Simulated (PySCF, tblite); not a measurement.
**C4H4NPSSi: geometry, infrared bands and NMR shifts**

What infrared bands and NMR shifts should C4H4NPSSi (`N#Cc1csc([SiH3])p1`) show?

The runs use tblite 0.8.0 and PySCF 2.14.0, with density-fitted response routines of our own; the level of theory stands in each step. All values are computed, except where a source is named. Atoms are numbered from 0 throughout.

## Step 1: Starting geometry

12 atoms, charge 0, multiplicity 1; geometry from: force field or distance geometry start.

Bonds of the start (Å): N0–C1 1.14, C1–C2 1.45, C2–C3 1.53, C3–S4 1.67, S4–C5 1.83, C5–Si6 1.83, C5–P7 1.80, P7–C2 1.73, C3–H8 1.10, Si6–H9 1.47, Si6–H10 1.48, Si6–H11 1.47.

## Step 2: Geometry optimisation with GFN2-xTB

Job settings and geometry (Å):

```
{"job": {"kind": "relax", "xc": "GFN2-xTB", "basis": "xTB"}, "charge": 0, "multiplicity": 1}
N     -4.011700     1.851200    -0.390800
C     -3.023200     1.297700    -0.296800
C     -1.757000     0.601800    -0.140800
C     -1.772800    -0.900700     0.144500
S     -0.245300    -1.561200     0.297900
C      0.956900    -0.202700     0.028900
Si     2.784600    -0.180800     0.035600
P     -0.136300     1.196800    -0.244900
H     -2.612800    -1.598900     0.283900
H      3.337700     0.903600    -0.780500
H      3.201300     0.096100     1.423700
H      3.279800    -1.503800    -0.386500
```

Started as:

```console
$ OMP_NUM_THREADS=1 python probes_run.py task.json out
```

The driver reads the jobs from task.json and runs them one after another.

The program printed:

```text
step      E/eV     max force
  0    -568.61331    5.329
  1    -569.26033    5.388
  2    -569.11685    9.049
  3    -569.56363    1.015
  4    -569.61593    1.017
  5    -569.76250    0.668
  6    -569.78357    0.484
  7    -569.81945    0.414
  8    -569.83138    0.363
  9    -569.84232    0.301
 10    -569.84949    0.266
 11    -569.86085    0.410
 12    -569.86957    0.389
 13    -569.87399    0.180
 14    -569.87527    0.092
 15    -569.87596    0.092
 16    -569.87674    0.096
 17    -569.87722    0.062
 18    -569.87740    0.027
 19    -569.87748    0.030
 20    -569.87759    0.039
 21    -569.87776    0.044
 22    -569.87795    0.040
 23    -569.87810    0.038
 24    -569.87821    0.039
 25    -569.87833    0.038
 26    -569.87847    0.036
 27    -569.87862    0.033
 28    -569.87874    0.026
 29    -569.87882    0.027
 30    -569.87890    0.027
 31    -569.87897    0.026
 32    -569.87904    0.029
 33    -569.87908    0.022
 34    -569.87912    0.016
 35    -569.87915    0.019
 36    -569.87918    0.017
 37    -569.87922    0.018
 38    -569.87925    0.016
 39    -569.87930    0.021
 40    -569.87935    0.027
 41    -569.87943    0.030
 42    -569.87951    0.029
 43    -569.87957    0.018
 44    -569.87959    0.013
 45    -569.87961    0.012
 46    -569.87964    0.020
 47    -569.87970    0.027
 48    -569.87977    0.027
 49    -569.87983    0.017
 50    -569.87986    0.013
 51    -569.87988    0.014
 52    -569.87991    0.020
 53    -569.87998    0.030
 54    -569.88010    0.037
 55    -569.88029    0.040
 56    -569.88053    0.056
 57    -569.88079    0.061
 58    -569.88109    0.053
 59    -569.88139    0.054
 60    -569.88164    0.050
 61    -569.88190    0.050
 62    -569.88227    0.062
 63    -569.88291    0.086
 64    -569.88363    0.132
 65    -569.88323    0.171
 66    -569.88457    0.145
 67    -569.88085    0.192
 68    -569.88545    0.050
 69    -569.88568    0.039
 70    -569.88577    0.034
 71    -569.88594    0.023
 72    -569.88600    0.020
 73    -569.88603    0.010
```

Along the way: (not every step is listed) (the energy doesn't fall at every step)

```tsv
step	energy from step 0 (eV)	largest force (eV/Å)
0	0.0000	5.3287
1	-0.6470	5.3880
2	-0.5035	9.0486
3	-0.9503	1.0150
4	-1.0026	1.0167
5	-1.1492	0.6677
6	-1.1703	0.4841
7	-1.2061	0.4141
8	-1.2181	0.3634
14	-1.2620	0.0921
20	-1.2643	0.0393
26	-1.2652	0.0359
32	-1.2657	0.0286
38	-1.2659	0.0161
44	-1.2663	0.0128
50	-1.2666	0.0127
56	-1.2672	0.0562
62	-1.2690	0.0617
68	-1.2721	0.0498
69	-1.2724	0.0388
70	-1.2725	0.0338
71	-1.2726	0.0233
72	-1.2727	0.0201
73	-1.2727	0.0102
```

Distances of close pairs at the start and the end, largest changes first:

```tsv
bond	before (Å)	after (Å)	change (Å)
C2–C3	1.529	1.365	-0.164
S4–C5	1.834	1.727	-0.107
C5–P7	1.797	1.715	-0.082
C5–Si6	1.828	1.889	+0.061
C2–P7	1.730	1.788	+0.058
C1–C2	1.453	1.405	-0.048
C3–S4	1.671	1.704	+0.033
C3–H8	1.101	1.076	-0.025
```

The next job starts from the end point, and lists it.

## Step 3: Infrared spectrum with GFN2-xTB

Job settings and geometry (Å):

```
{"job": {"kind": "ir", "xc": "GFN2-xTB", "basis": "xTB"}, "charge": 0, "multiplicity": 1}
N     -3.884512     1.701177    -0.600366
C     -2.899729     1.146023    -0.405083
C     -1.684103     0.481924    -0.171552
C     -1.642315    -0.794356     0.312130
S     -0.096997    -1.472847     0.550189
C      0.793958    -0.093196     0.015379
Si     2.680108    -0.190726     0.045669
P     -0.112333     1.271452    -0.493200
H     -2.502736    -1.394603     0.551308
H      3.170311     1.091383    -0.449017
H      3.091977    -0.440068     1.427941
H      3.087568    -1.306848    -0.809424
```

The program printed:

```text
mode    cm-1     km/mol
  1      53.7      0.02
  2      78.8      0.96
  3     107.2      2.86
  4     164.2      5.84
  5     168.0      3.26
  6     319.3      7.75
  7     329.9      0.47
  8     373.6      1.98
  9     450.9      2.39
 10     486.7      2.72
 11     526.9     23.82
 12     538.3     20.82
 13     539.3     10.51
 14     555.2     73.33
 15     675.2      4.63
 16     748.5     93.59
 17     751.9     58.99
 18     771.6    212.25
 19     783.7    456.79
 20     873.0      8.03
 21     925.8     62.48
 22    1057.4     80.81
 23    1104.7      1.25
 24    1170.1      1.58
 25    1461.0     70.11
 26    2262.3    329.57
 27    2265.5    164.40
 28    2306.2    252.11
 29    2360.0    331.14
 30    3115.5      2.19
```

Which atoms move in the most intense modes:

```tsv
cm⁻¹	km/mol	atoms
748	93.6	H9 48 %, H11 17 %, H8 15 %, H10 14 %
772	212.2	H10 39 %, H11 36 %, H9 20 %
784	456.8	H10 37 %, H11 37 %, H9 17 %
1057	80.8	C5 70 %, P7 10 %
2262	329.6	H11 71 %, H10 25 %
2266	164.4	H10 72 %, H11 25 %
2306	252.1	H9 96 %
2360	331.1	C1 60 %, N0 39 %
```

## Step 4: Chemical shifts: PBE0/pcSseg-1

Settings changed since step 3:

```diff
@@ -1,2 +1,2 @@
-{"job": {"kind": "ir", "xc": "GFN2-xTB", "basis": "xTB"}, "charge": 0, "multiplicity": 1}
+{"job": {"kind": "nmr", "xc": "PBE0", "basis": "pcSseg-1"}, "charge": 0, "multiplicity": 1}
 N     -3.884512     1.701177    -0.600366
```

Method: GIAO PBE0/pcSseg-1 NMR shielding, non-relativistic, gas phase.

The program printed:

```text
coarse grid: 12760 points
cycle   1  E = -1237.7866502515  dE =  1.281e+00  |g| = 4.308e-01  |ddm| = 3.906e+00
cycle   2  E = -1237.6425199546  dE =  1.441e-01  |g| = 9.025e-01  |ddm| = 1.355e+00
cycle   3  E = -1237.8315325710  dE = -1.890e-01  |g| = 1.124e-01  |ddm| = 9.286e-01
cycle   4  E = -1237.8336339256  dE = -2.101e-03  |g| = 6.348e-02  |ddm| = 1.835e-01
cycle   5  E = -1237.8347141144  dE = -1.080e-03  |g| = 1.609e-02  |ddm| = 9.143e-02
cycle   6  E = -1237.8347709156  dE = -5.680e-05  |g| = 7.272e-03  |ddm| = 2.536e-02
cycle   7  E = -1237.8347860103  dE = -1.509e-05  |g| = 1.348e-03  |ddm| = 9.129e-03
cycle   8  E = -1237.8347864007  dE = -3.904e-07  |g| = 6.293e-04  |ddm| = 2.119e-03
final grid: 112912 points
cycle   9  E = -1237.8843315967  dE = -1.195e-05  |g| = 8.324e-03  |ddm| = 2.695e-02
cycle  10  E = -1237.8843100540  dE =  2.154e-05  |g| = 1.230e-02  |ddm| = 2.150e-02
cycle  11  E = -1237.8843492785  dE = -3.922e-05  |g| = 9.767e-04  |ddm| = 1.381e-02
cycle  12  E = -1237.8843494901  dE = -2.117e-07  |g| = 4.108e-04  |ddm| = 1.570e-03
cycle  13  E = -1237.8843495287  dE = -3.856e-08  |g| = 1.281e-04  |ddm| = 4.359e-04
cycle  14  E = -1237.8843495318  dE = -3.152e-09  |g| = 4.363e-05  |ddm| = 1.248e-04
cycle  15  E = -1237.8843495322  dE = -3.547e-10  |g| = 2.327e-05  |ddm| = 6.727e-05
converged SCF energy = -1237.8843495322

GIAO shielding tensors (ppm)
atom      isotropic    diamagn.    paramagn.     s11        s22        s33       span
  0 N      -57.935     340.189    -398.124   -214.428   -172.280    212.905    427.333
  1 C       67.250     255.654    -188.405    -50.279    -43.356    295.384    345.663
  2 C       47.395     264.830    -217.435    -50.177     55.144    137.220    187.397
  3 C       21.629     257.019    -235.390    -81.416     15.626    130.679    212.095
  4 S      131.542    1057.630    -926.088    -17.034    139.513    272.147    289.181
  5 C        5.462     269.448    -263.986   -141.203     -0.047    157.634    298.837
  6 Si     426.486     879.043    -452.557    409.428    412.364    457.666     48.239
  7 P       20.655     967.209    -946.554   -279.464     36.569    304.860    584.324
  8 H       22.724      30.873      -8.149     20.052     22.709     25.411      5.359
  9 H       26.829      27.723      -0.894     22.591     26.327     31.568      8.976
 10 H       26.843      27.637      -0.794     23.016     25.265     32.248      9.232
 11 H       26.830      27.623      -0.793     23.002     25.257     32.229      9.227
```

It took 19 s on 1 thread of Arm Neoverse V2, shared host; peak memory 0.8 GiB.

Shifts follow as δ = σ(reference) − σ, with reference shieldings (ppm) from runs at the same level and on the same kind of geometry: ¹H TMS 31.72, ¹³C TMS 186.9, ²⁹Si TMS 349.2, ¹⁵N NH3 267.7, ³¹P H3PO4 318.4, ³³S CS2 504. The references are single molecules in the gas phase, so shifts against H2O, NH3 or PH3 are not on the usual liquid scales. Atoms listed in one row are averaged.

```tsv
atoms	environment	σ (ppm)	δ (ppm)	δ scaled to CDCl3
C5	substituted aromatic carbon next to the ring sulfur	5.5	181.5	170.8
C3	aromatic CH next to the ring sulfur	21.6	165.3	155.0
C2	substituted aromatic carbon	47.4	139.5	134.3
C1	nitrile carbon	67.2	119.7	114.9
H8	hydrogen on an aromatic CH next to the ring sulfur	22.72	8.99	8.58
H9, H10, H11	hydrogen on a silicon bonded to C	26.83	4.88	–
N0	nitrile nitrogen	-57.9	325.7	–
S4	aromatic ring sulfur	132	372	–
Si6	silicon bonded to C, 3 H	426.5	-77.3	–
P7	phosphorus bonded to 2 C, in a 5-membered ring	20.7	297.7	–
```

The scaled column applies a straight-line fit of computed shieldings to shifts measured in CDCl3, with any fitted terms for Cl, Br or S neighbours (root-mean-square error 0.16 ppm for H, 1.9 ppm for C).

Charges from the same density, by scheme (e):

```tsv
atoms	Mulliken	IAO	Hirshfeld	ESP fit
N0	-0.24	-0.24	-0.22	-0.44
C1	0.18	0.14	0.06	0.34
C2	-0.48	-0.28	-0.07	0.10
C3	-0.14	-0.27	-0.05	-0.36
S4	0.36	0.43	0.16	0.14
C5	-0.87	-0.68	-0.18	-0.20
Si6	0.63	0.62	0.30	0.40
P7	0.62	0.40	0.12	-0.02
```

Mayer bond orders: N0–C1 3.02, C1–C2 1.05, C2–C3 1.52, C3–S4 1.23, S4–C5 1.16, C5–Si6 0.80, C5–P7 1.44, P7–C2 1.07.

Ring of atoms C2, C3, S4, C5, P7: NICS(0) -11.8, NICS(1) -11.6, NICS(1)zz -25.7 ppm.

## Step 5: Outcome

```
                                 quantity                           value
strongest single infrared mode (GFN2-xTB)            784 cm⁻¹, 457 km/mol
             zero-point energy (GFN2-xTB)                   39.1 kcal/mol
   ¹³C shifts against TMS (PBE0/pcSseg-1)  181.5, 165.3, 139.5, 119.7 ppm
    ¹H shifts against TMS (PBE0/pcSseg-1)                  8.99, 4.88 ppm
   ¹⁵N shifts against NH3 (PBE0/pcSseg-1)                       325.7 ppm
   ³³S shifts against CS2 (PBE0/pcSseg-1)                         372 ppm
  ²⁹Si shifts against TMS (PBE0/pcSseg-1)                       -77.3 ppm
 ³¹P shifts against H3PO4 (PBE0/pcSseg-1)                       297.7 ppm
```

In words: Relaxing lowered the energy by 1.273 eV in 73 steps; the bonded pair that moved most is C2–C3, from 1.529 to 1.365 Å. No mode is imaginary among the 30: a minimum at this level. The strongest single mode, at 784 cm⁻¹, moves mainly H10 and H11. Unscaled tight-binding wavenumbers are off by several per cent, some by more. Its intensities can rank the bands wrongly. At PBE0/pcSseg-1: The widest tensor belongs to P7: span 584 ppm, with a paramagnetic part of -947 ppm. NICS(1)zz of -26 ppm above the planar ring from C2 marks a diatropic (aromatic) ring current.
